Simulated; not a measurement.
# Alloy of ZnS and MgS (12 of 32 Zn sites exchanged), 64 atoms

Wanted: the relaxed alloy cell and its gap (PBEsol and r²SCAN).

Method: density functional theory, PAW datasets, plane waves.

## Step 1: The system as built

64 atoms (20 Zn, 12 Mg, 32 S); a = 10.937 Å, b = 10.937 Å, c = 10.937 Å, α = 90.00°, β = 90.00°, γ = 90.00°. All atoms were shaken off their sites by about 0.02 Å along each axis.

Steps to follow: (2) PBEsol cell relaxation at the single k point (¼, ¼, ¼), on 1 × NVIDIA H100 80GB HBM3 with 4 threads of AMD EPYC 7R13; (3) r²SCAN single point at the single k point (¼, ¼, ¼), on 1 × NVIDIA H100 80GB HBM3 with 4 threads of AMD EPYC 7R13.

## Step 2: Relaxing cell and atoms with PBEsol

Input file in.yaml:

```yaml
crystal:
  lattice:
    - [10.936937, 0.000000, 0.000000]
    - [0.000000, 10.936937, 0.000000]
    - [0.000000, 0.000000, 10.936937]
  atoms:
    - { symbol: Zn, position: [0.001296, 0.999692, 0.999613] }
    - { symbol: Zn, position: [0.001057, 0.000133, 0.497166] }
    - { symbol: Zn, position: [0.999035, 0.499861, 0.005202] }
    - { symbol: Zn, position: [0.999740, 0.499548, 0.497725] }
    - { symbol: Zn, position: [0.498971, 0.502623, 0.997405] }
    - { symbol: Zn, position: [0.249437, 0.246780, 0.001082] }
    - { symbol: Zn, position: [0.249975, 0.746277, 0.002579] }
    - { symbol: Zn, position: [0.252135, 0.747850, 0.502431] }
    - { symbol: Zn, position: [0.747468, 0.251083, 0.001162] }
    - { symbol: Zn, position: [0.749723, 0.250534, 0.501274] }
    - { symbol: Zn, position: [0.746474, 0.751309, 0.501004] }
    - { symbol: Zn, position: [0.250320, 0.499856, 0.248523] }
    - { symbol: Zn, position: [0.249478, 0.499970, 0.750139] }
    - { symbol: Zn, position: [0.751468, 0.997386, 0.250612] }
    - { symbol: Zn, position: [0.749601, 0.003528, 0.753183] }
    - { symbol: Zn, position: [0.002008, 0.248517, 0.749689] }
    - { symbol: Zn, position: [0.499427, 0.247839, 0.249347] }
    - { symbol: Zn, position: [0.501450, 0.249995, 0.749562] }
    - { symbol: Zn, position: [0.499591, 0.751567, 0.247202] }
    - { symbol: Zn, position: [0.495587, 0.746239, 0.748934] }
    - { symbol: Mg, position: [0.497455, 0.001922, 0.001638] }
    - { symbol: Mg, position: [0.497278, 0.000290, 0.500216] }
    - { symbol: Mg, position: [0.503699, 0.497936, 0.501667] }
    - { symbol: Mg, position: [0.249433, 0.247513, 0.499841] }
    - { symbol: Mg, position: [0.753172, 0.751047, 0.999889] }
    - { symbol: Mg, position: [0.249852, 0.002300, 0.252418] }
    - { symbol: Mg, position: [0.248649, 0.000275, 0.751527] }
    - { symbol: Mg, position: [0.751028, 0.500446, 0.251681] }
    - { symbol: Mg, position: [0.747683, 0.500849, 0.749573] }
    - { symbol: Mg, position: [0.000646, 0.252788, 0.250225] }
    - { symbol: Mg, position: [0.000700, 0.748178, 0.249397] }
    - { symbol: Mg, position: [0.000027, 0.749331, 0.750268] }
    - { symbol: S, position: [0.124765, 0.125138, 0.126376] }
    - { symbol: S, position: [0.123055, 0.124190, 0.625634] }
    - { symbol: S, position: [0.123560, 0.622997, 0.122850] }
    - { symbol: S, position: [0.125981, 0.626384, 0.624728] }
    - { symbol: S, position: [0.624412, 0.125345, 0.125528] }
    - { symbol: S, position: [0.623981, 0.128050, 0.625055] }
    - { symbol: S, position: [0.625501, 0.626119, 0.126601] }
    - { symbol: S, position: [0.624554, 0.626260, 0.623382] }
    - { symbol: S, position: [0.380042, 0.376080, 0.127344] }
    - { symbol: S, position: [0.375507, 0.372430, 0.623882] }
    - { symbol: S, position: [0.376860, 0.876046, 0.125960] }
    - { symbol: S, position: [0.374589, 0.875430, 0.625775] }
    - { symbol: S, position: [0.873179, 0.375005, 0.127729] }
    - { symbol: S, position: [0.875692, 0.376929, 0.626653] }
    - { symbol: S, position: [0.874065, 0.879929, 0.124138] }
    - { symbol: S, position: [0.876415, 0.872590, 0.624160] }
    - { symbol: S, position: [0.374433, 0.128565, 0.374080] }
    - { symbol: S, position: [0.379396, 0.122848, 0.873063] }
    - { symbol: S, position: [0.378334, 0.626100, 0.374550] }
    - { symbol: S, position: [0.375173, 0.625280, 0.876156] }
    - { symbol: S, position: [0.871704, 0.124967, 0.375970] }
    - { symbol: S, position: [0.873153, 0.123310, 0.873670] }
    - { symbol: S, position: [0.876646, 0.628914, 0.374574] }
    - { symbol: S, position: [0.872776, 0.623193, 0.878842] }
    - { symbol: S, position: [0.128396, 0.376217, 0.376734] }
    - { symbol: S, position: [0.126798, 0.373008, 0.876060] }
    - { symbol: S, position: [0.123611, 0.874156, 0.376496] }
    - { symbol: S, position: [0.124582, 0.875812, 0.873128] }
    - { symbol: S, position: [0.624173, 0.372598, 0.374668] }
    - { symbol: S, position: [0.626146, 0.374929, 0.873399] }
    - { symbol: S, position: [0.626360, 0.873847, 0.374290] }
    - { symbol: S, position: [0.623870, 0.875310, 0.873925] }
  symmetry: { detect: false }
kpoints:
  mp_grid: { grid: [1, 1, 1], shift: [0.25, 0.25, 0.25] }
hamiltonian:
  xc: pbesol
scf:
  occupations: { method: fermi_dirac, width: 0.01 }
relax:
  f_tol: 0.03
  max_steps: 80
  escape_saddle: false
  adjacent_minimum: "off"
  cell: { fix: [shape] }
output:
  forces: true
  eigenvalues: true
  populations: true
```

On the command line:

```bash
dft run in.yaml --threads 4 --pin off --max-ram 61750MiB --runs-dir r --events-out ev --progress --plain --backend cuda --devices 0, --max-vram 37GiB
```

Log:

```text
Pseudopotentials: kind: paw
Functional definition: PBEsol
  exchange = pbesol_x
  correlation = pbesol_c
Crystal: 64 atoms, lattice volume = 1308.239 Å³
Basis set: ecut = 420 eV, 25677 PW (Γ), exchange–correlation on 150×150×150 points (8 copies of the dense FFT grid, shifted against one another)
Bands: 340, of which v1, the nominal top of the filled ones, is band 276 counted from 1 (275 counted from 0)
Symmetry: 1 space group operations
k-points: 1
Non-local potential: Zn, projectors of the file, l = 0: 2, l = 1: 2, l = 2: 3, l = 3: 1
Non-local potential: Mg, projectors of the file, l = 0: 3, l = 1: 2, l = 2: 1
Non-local potential: S, projectors of the file, l = 0: 2, l = 1: 2, l = 2: 2
PAW form: soft (Blöchl's): semilocal exchange-correlation on the pseudo side does not see the compensation charge
PAW frozen core: Zn, regenerated for the run's functional, and the local potential with it (the file was generated under x = pbe(κ = 0.804, μ = 0.2195149727645171), c = pbe(β = 0.06672455060314922))
PAW frozen core: Mg, regenerated for the run's functional, and the local potential with it (the file was generated under x = pbe(κ = 0.804, μ = 0.2195149727645171), c = pbe(β = 0.06672455060314922))
PAW frozen core: S, regenerated for the run's functional, and the local potential with it (the file was generated under x = pbe(κ = 0.804, μ = 0.2195149727645171), c = pbe(β = 0.06672455060314922))
PAW one-centre angular grid: Zn, 590 points (default); XC on 64 Gauss nodes
PAW one-centre angular grid: Mg, 110 points (default); XC on 64 Gauss nodes
PAW one-centre angular grid: S, 110 points (default); XC on 64 Gauss nodes
Initial density: superposition of atomic densities (neutral atoms: chi_scale 0, normalization atom), corrected by the library's trained network
Initial wavefunctions: pseudopotential atomic-orbital guess
Functional: x = pbesol(κ = 0.804, μ = 0.12345679012345678), c = pbesol(β = 0.046)
SCF iter   1: F=—  HF=-116943.932222 eV  |F-HF|=—  |Δ(HF+E_count)|=         —  Δρ=4.81e-3  dr2=3.91e-1  ethr=1.77e-3  ⟨swp⟩=6.0  Hψ=1456  notcnv=0  defer=23
preconditioner: auto → Resta (q_TF=auto, 2.363 Å⁻¹)  ε∞=5.4  [insulator: Δε(μ)=3.251 eV  Ē_g=10.395 eV  σ=0.010 eV  W_gap=1.00  n_scr=256 (ndim 8)  ℏωp=21.9 eV  f_vac=0.023  D(μ)=0.00/eV (n_scr^D=0)  ε∞_Penn≈5.4]
SCF iter   2: F=—  HF=-116943.827436 eV  |F-HF|=—  |Δ(HF+E_count)|=   1.05e-1  Δρ=1.82e-3  dr2=7.45e-2  ethr=7.09e-5  ⟨swp⟩=3.0  Hψ=617  notcnv=0  defer=59
SCF iter   3: F=—  HF=-116943.815703 eV  |F-HF|=—  |Δ(HF+E_count)|=   1.17e-2  Δρ=1.27e-3  dr2=1.47e-2  ethr=1.35e-5  ⟨swp⟩=2.0  Hψ=513  notcnv=0  defer=59
SCF iter   4: F=—  HF=-116943.810805 eV  |F-HF|=—  |Δ(HF+E_count)|=   4.90e-3  Δρ=3.72e-4  dr2=1.93e-3  ethr=2.66e-6  ⟨swp⟩=2.0  Hψ=482  notcnv=0  defer=59
SCF iter   5: F=—  HF=-116943.812595 eV  |F-HF|=—  |Δ(HF+E_count)|=   1.79e-3  Δρ=7.61e-5  dr2=7.38e-5  ethr=3.49e-7  ⟨swp⟩=3.0  Hψ=601  notcnv=0  defer=59
SCF iter   6: F=—  HF=-116943.810557 eV  |F-HF|=—  |Δ(HF+E_count)|=   2.04e-3  Δρ=3.60e-5  dr2=1.17e-5  ethr=1.34e-8  ⟨swp⟩=2.0  Hψ=557  notcnv=0  defer=59
SCF iter   7: F=—  HF=-116943.810558 eV  |F-HF|=—  |Δ(HF+E_count)|=   1.07e-6  Δρ=2.12e-5  dr2=3.66e-6  ethr=2.13e-9  ⟨swp⟩=2.0  Hψ=557  notcnv=0  defer=59
SCF iter   8: F=—  HF=-116943.810558 eV  |F-HF|=—  |Δ(HF+E_count)|=   7.05e-7  Δρ=5.21e-6  dr2=3.28e-7  ethr=6.64e-10  ⟨swp⟩=2.0  Hψ=477  notcnv=0  defer=59
SCF iter   9: F=-116943.810558 eV  HF=-116943.810558 eV  |F-HF|=2.45e-8  |Δ(HF+E_count)|=   5.01e-7  Δρ=1.70e-6  dr2=3.29e-8  ethr=1.81e-11  ⟨swp⟩=17.0  Hψ=2039  notcnv=0
SCF 1 converged in 9 iterations: F = -116943.810558 eV  dr2 = 3.29e-8
relax step   1: F+E_penalty+E_count = -116943.81055818 eV  Δ(F+E_penalty+E_count) = +0.000e0 eV  max|allowed force component| = 1.247e0 eV/Å  Δτ_max = 0.0000 Å  P = +0.084 GPa  Ω = 1308.239 Å³  fix = [alpha, beta, gamma, b/a, c/a]  reactions: b/a +0.013, c/a -0.014 GPa; alpha +0.283, beta +0.316, gamma +0.161 GPa/rad  (9 SCF iters, dr2 threshold 1.00e-7 eV, accepted)
[... 13 lines left out ...]
relax step   2: F+E_penalty+E_count = -116945.03967622 eV  Δ(F+E_penalty+E_count) = -1.229e0 eV  max|allowed force component| = 4.594e-1 eV/Å  Δτ_max = 0.0973 Å  P = -0.081 GPa  Ω = 1308.264 Å³  energy of the carried Pulay correction = -5.752e-6 eV  fix = [alpha, beta, gamma, b/a, c/a]  reactions: b/a +0.013, c/a +0.023 GPa; alpha +0.276, beta +0.289, gamma +0.191 GPa/rad  (7 SCF iters, dr2 thresh [...]
[... 5 lines left out ...]
relax step   3: F+E_penalty+E_count = -116945.27189816 eV  Δ(F+E_penalty+E_count) = -2.322e-1 eV  max|allowed force component| = 2.103e-2 eV/Å  Δτ_max = 0.0564 Å  P = -0.079 GPa  Ω = 1308.332 Å³  energy of the carried Pulay correction = -2.123e-5 eV  fix = [alpha, beta, gamma, b/a, c/a]  reactions: b/a +0.025, c/a +0.022 GPa; alpha +0.214, beta +0.235, gamma +0.215 GPa/rad  (7 SCF iters, dr2 thres [...]
[... 12 lines left out ...]
relax step   4: F+E_penalty+E_count = -116945.27340537 eV  Δ(F+E_penalty+E_count) = -1.507e-3 eV  max|allowed force component| = 5.275e-3 eV/Å  Δτ_max = 0.0075 Å  P = -0.004 GPa  Ω = 1306.905 Å³  energy of the carried Pulay correction = +3.052e-4 eV  fix = [alpha, beta, gamma, b/a, c/a]  reactions: b/a +0.025, c/a +0.023 GPa; alpha +0.207, beta +0.221, gamma +0.216 GPa/rad  (7 SCF iters, dr2 thres [...]
[... 9 lines left out ...]
relax step   5: F+E_penalty+E_count = -116945.27340550 eV  Δ(F+E_penalty+E_count) = -1.311e-7 eV  max|allowed force component| = 5.274e-3 eV/Å  Δτ_max = 0.0000 Å  P = -0.002 GPa  Ω = 1306.905 Å³  fix = [alpha, beta, gamma, b/a, c/a]  reactions: b/a +0.025, c/a +0.023 GPa; alpha +0.207, beta +0.221, gamma +0.216 GPa/rad  stress off target by 2.19e-3 GPa on what of the cell is left free  SCF on the [...]
SCF converged after 4 iterations
Free energy (F): -116945.273405 eV
Harris-Foulkes:  -116945.273405 eV  (|F-HF|=1.16e-10)
Internal energy: -116945.273405 eV  (E = F + TS)
E sigma→0 (E₀):  -116945.273405 eV
Fermi energy:    6.471189 eV
--- Per-component energies (eV) ---
  E_band       = -4324.772861
  E_kinetic    = 6977.366972
  E_local      = -63815.034670  (includes V_loc(G=0)·N_el)
  E_nonlocal   = 14375.317204
  E_hartree    = 25426.341489
  E_xc         = -6147.573976
  E_vxc        = -4311.282336  (∫ρ·V_xc dr)
  E_paw        = -57888.903828  (= ΣΔE_a)
  E_vpaw       = -8403.815975  (= ΣTr[D̂ρ^β])
  E_aug_tail   = -0.007234  (compensation charges beyond the density's cutoff)
  E_ewald      = -35891.415186
  E_core_change = 18.635823  (= ΣΔE_core)
  E_smearing   = -0.000000  (= −TS)
  E_closure    = 0.000000  (closes the sum)
  Σ components = -116945.273405   (vs F -116945.273405, Δ=0.00e0)
--- Forces (eV/Å), atoms counted from 1 ---
  atom   1  Zn    -0.00123442    -0.00003762     0.00057172
  atom   2  Zn    -0.00042850    -0.00082265     0.00076703
  atom   3  Zn    -0.00202912     0.00097689     0.00063231
  atom   4  Zn    -0.00337401    -0.00269604    -0.00298531
  atom   5  Zn     0.00444598    -0.00139272    -0.00091304
  atom   6  Zn     0.00404870    -0.00298925    -0.00194009
  atom   7  Zn     0.00004901     0.00262997    -0.00252080
  atom   8  Zn    -0.00148623    -0.00073757    -0.00262014
  atom   9  Zn     0.00083947    -0.00201112     0.00134894
  atom  10  Zn    -0.00164181    -0.00236189     0.00129186
  atom  11  Zn    -0.00310689     0.00011304     0.00016068
  atom  12  Zn    -0.00029254    -0.00445045     0.00055501
  atom  13  Zn     0.00157390    -0.00250945    -0.00527421
  atom  14  Zn    -0.00243752     0.00027351     0.00419549
  atom  15  Zn    -0.00185582    -0.00120262     0.00243316
  atom  16  Zn    -0.00096748    -0.00011462    -0.00105277
  atom  17  Zn     0.00137456    -0.00285123     0.00298682
  atom  18  Zn     0.00207872    -0.00174290    -0.00055104
  atom  19  Zn     0.00261269     0.00096444     0.00176223
  atom  20  Zn     0.00047214     0.00127343    -0.00119810
  atom  21  Mg     0.00207725    -0.00047260    -0.00025646
  atom  22  Mg     0.00407651    -0.00038127    -0.00108861
  atom  23  Mg     0.00240708    -0.00016978     0.00011522
  atom  24  Mg     0.00029942     0.00104995     0.00098520
  atom  25  Mg    -0.00149007     0.00205479    -0.00063282
  atom  26  Mg     0.00107822    -0.00168690     0.00119117
  atom  27  Mg     0.00116332     0.00162098    -0.00036994
  atom  28  Mg    -0.00278044    -0.00134637     0.00041279
  atom  29  Mg    -0.00058764     0.00035097    -0.00156256
  atom  30  Mg    -0.00134842    -0.00086583     0.00283778
  atom  31  Mg    -0.00032371     0.00211339     0.00085163
  atom  32  Mg    -0.00116783     0.00076372    -0.00131441
  atom  33  S      0.00137523     0.00159465    -0.00185869
  atom  34  S      0.00175548     0.00065145     0.00108671
  atom  35  S      0.00017041    -0.00108299    -0.00075092
  atom  36  S      0.00464063     0.00033394     0.00375965
  atom  37  S     -0.00112364     0.00288003    -0.00274312
  atom  38  S      0.00052936     0.00150611    -0.00221395
  atom  39  S     -0.00157470    -0.00136466    -0.00068350
  atom  40  S      0.00070168    -0.00106352     0.00060449
  atom  41  S     -0.00327511     0.00209717     0.00158878
  atom  42  S     -0.00128438     0.00160248     0.00071844
  atom  43  S     -0.00229402     0.00133564    -0.00208305
  atom  44  S     -0.00053478    -0.00265485     0.00238695
  atom  45  S      0.00061135     0.00161074    -0.00119116
  atom  46  S      0.00116608    -0.00016159     0.00010461
  atom  47  S      0.00209657    -0.00101530    -0.00176114
  atom  48  S      0.00278581     0.00038953    -0.00153618
  atom  49  S      0.00044282     0.00037509    -0.00089605
  atom  50  S     -0.00409380     0.00085496    -0.00040738
  atom  51  S     -0.00235367     0.00170336     0.00074261
  atom  52  S     -0.00011088     0.00103024     0.00304524
  atom  53  S     -0.00040986     0.00142517    -0.00462539
  atom  54  S      0.00126241    -0.00082026    -0.00087990
  atom  55  S      0.00118610    -0.00023654     0.00338892
  atom  56  S     -0.00083939    -0.00011309     0.00021341
  atom  57  S     -0.00125495     0.00253131     0.00139525
  atom  58  S     -0.00175924     0.00100840     0.00156953
  atom  59  S      0.00056472     0.00080716     0.00099966
  atom  60  S      0.00092835    -0.00107240     0.00343201
  atom  61  S      0.00060226     0.00260670    -0.00077717
  atom  62  S     -0.00203284     0.00019735     0.00014701
  atom  63  S     -0.00033846    -0.00023509    -0.00152916
  atom  64  S      0.00040941    -0.00006280    -0.00006504
  max |Σ_I F_I| component: 6.53e-6 eV/Å
--- Stress (GPa, compression-positive) ---
       -0.050113      -0.216363      -0.221370
       -0.216363       0.022884      -0.206677
       -0.221370      -0.206677       0.020666
  P = ⅓ Tr σ = -0.0022 GPa (-0.022 kbar)
--- Band table (eV) ---
  k-point 0: bands = [... 264 lower levels ..., "4.2573", "4.2727", "4.2933", "4.3087", "4.3353", "4.3695", "4.4309", "4.4571", "4.4911", "4.5215", "4.7912", "4.7956", "8.1418", "8.6207", "8.6406", "8.6708", "8.7323", "9.0685", "9.1055", "9.1389", "9.1882", "9.2107", "9.2693", "9.2930", ... 52 higher levels ...]
--- Relaxed structure (4 steps of the walk, 4 accepted, 1 SCFs on fresh bases) ---
  F+E_penalty+E_count = -116945.27340550 eV   max|allowed force component| = 5.274e-3 eV/Å   (the final SCF, on the basis selected at the relaxed cell)
  cell:  # Å, volume = 1306.9047 Å³
    - [10.93321709392718, 2.9166939553696913e-143, 1.4515969598651865e-143]
    - [2.9166939553696913e-143, 10.93321709392718, -2.5566557269771355e-143]
    - [1.4515969598651865e-143, -2.5566557269771355e-143, 10.93321709392718]
  atoms:
    - { symbol: Zn, position: [-0.000857157452951662, 1.0036572237781671, 0.9985924555341437] }
    - { symbol: Zn, position: [-0.0053416134678534585, 0.00017598625555943377, 0.5029477387340086] }
[... 62 atoms left out; the next input holds them all, rounded ...]
--- Löwdin populations: 64 sites ---
  site symbol       q [e]
     0     Zn     10.7283
     1     Zn     10.7255
     2     Zn     10.7241
     3     Zn     10.7286
     4     Zn     10.7295
     5     Zn     10.7283
     6     Zn     10.7279
     7     Zn     10.7281
     8     Zn     10.7289
     9     Zn     10.7286
    10     Zn     10.7282
    11     Zn     10.7277
    12     Zn     10.7284
    13     Zn     10.7280
    14     Zn     10.7282
    15     Zn     10.7311
    16     Zn     10.7286
    17     Zn     10.7246
    18     Zn     10.7266
    19     Zn     10.7286
    20     Mg      8.5901
    21     Mg      8.5904
    22     Mg      8.5898
    23     Mg      8.5906
    24     Mg      8.5911
    25     Mg      8.5907
    26     Mg      8.5904
    27     Mg      8.5909
    28     Mg      8.5889
    29     Mg      8.5898
    30     Mg      8.5912
    31     Mg      8.5892
    32      S      7.1776
    33      S      7.1780
    34      S      7.1175
    35      S      7.1180
    36      S      7.1193
    37      S      7.1188
    38      S      7.1768
    39      S      7.1785
    40      S      7.0561
    41      S      7.1804
    42      S      7.1768
    43      S      7.1749
    44      S      7.1786
    45      S      7.1173
    46      S      7.1763
    47      S      7.1175
    48      S      7.2351
    49      S      7.1806
    50      S      7.1178
    51      S      7.0567
    52      S      7.1182
    53      S      7.0569
    54      S      7.1764
    55      S      7.2381
    56      S      7.1788
    57      S      7.0574
    58      S      7.1774
    59      S      7.1791
    60      S      7.1773
    61      S      7.1209
    62      S      7.1164
    63      S      7.1774
  spilling = 0.010203 (of n_electrons = 552.000000)
```

Run time: 32 s. Hardware: 1 × NVIDIA H100 80GB HBM3 with 4 threads of AMD EPYC 7R13, shared host; peak host memory 1.4 GiB.

The walk (solves on a freshly chosen basis count as rows, and their energies jump a little):

```csv
accepted step,energy change (eV),largest force component (eV/Å),SCF cycles,pressure (GPa)
1,0.000,1.247,9,0.08
2,-1.229,0.459,7,-0.08
3,-1.461,0.021,7,-0.08
4,-1.463,0.005,7,0.00
5,-1.463,0.005,4,0.00
```

Largest shifts, less the median shift:

```csv
atom,shift (Å),dx,dy,dz
S60,0.150,-0.011,-0.032,0.146
S50,0.143,-0.065,0.121,0.040
S42,0.141,0.000,0.033,0.137
S55,0.141,-0.033,-0.055,0.125
S45,0.134,0.012,0.010,-0.133
S62,0.133,-0.069,-0.035,0.107
S59,0.128,0.000,0.026,0.125
S39,0.123,-0.117,-0.033,-0.017
```

|  | before | after | change |
| --- | --- | --- | --- |
| a (Å) | 10.937 | 10.933 | -0.03 % |
| b (Å) | 10.937 | 10.933 | -0.03 % |
| c (Å) | 10.937 | 10.933 | -0.03 % |
| volume (Å³/atom) | 20.441 | 20.420 | -0.10 % |

Bonds in the relaxed cell, counted within a distance cut:

```csv
pair,count,mean (Å),spread (Å),least,most
Mg–S,48,2.432,0.009,2.412,2.457
S–Zn,80,2.330,0.009,2.313,2.353
```

Spacing of the frontier levels at the single k point (¼, ¼, ¼): 3.35 eV (4.796 to 8.142 eV).

(Continued in part 2 of 2.)
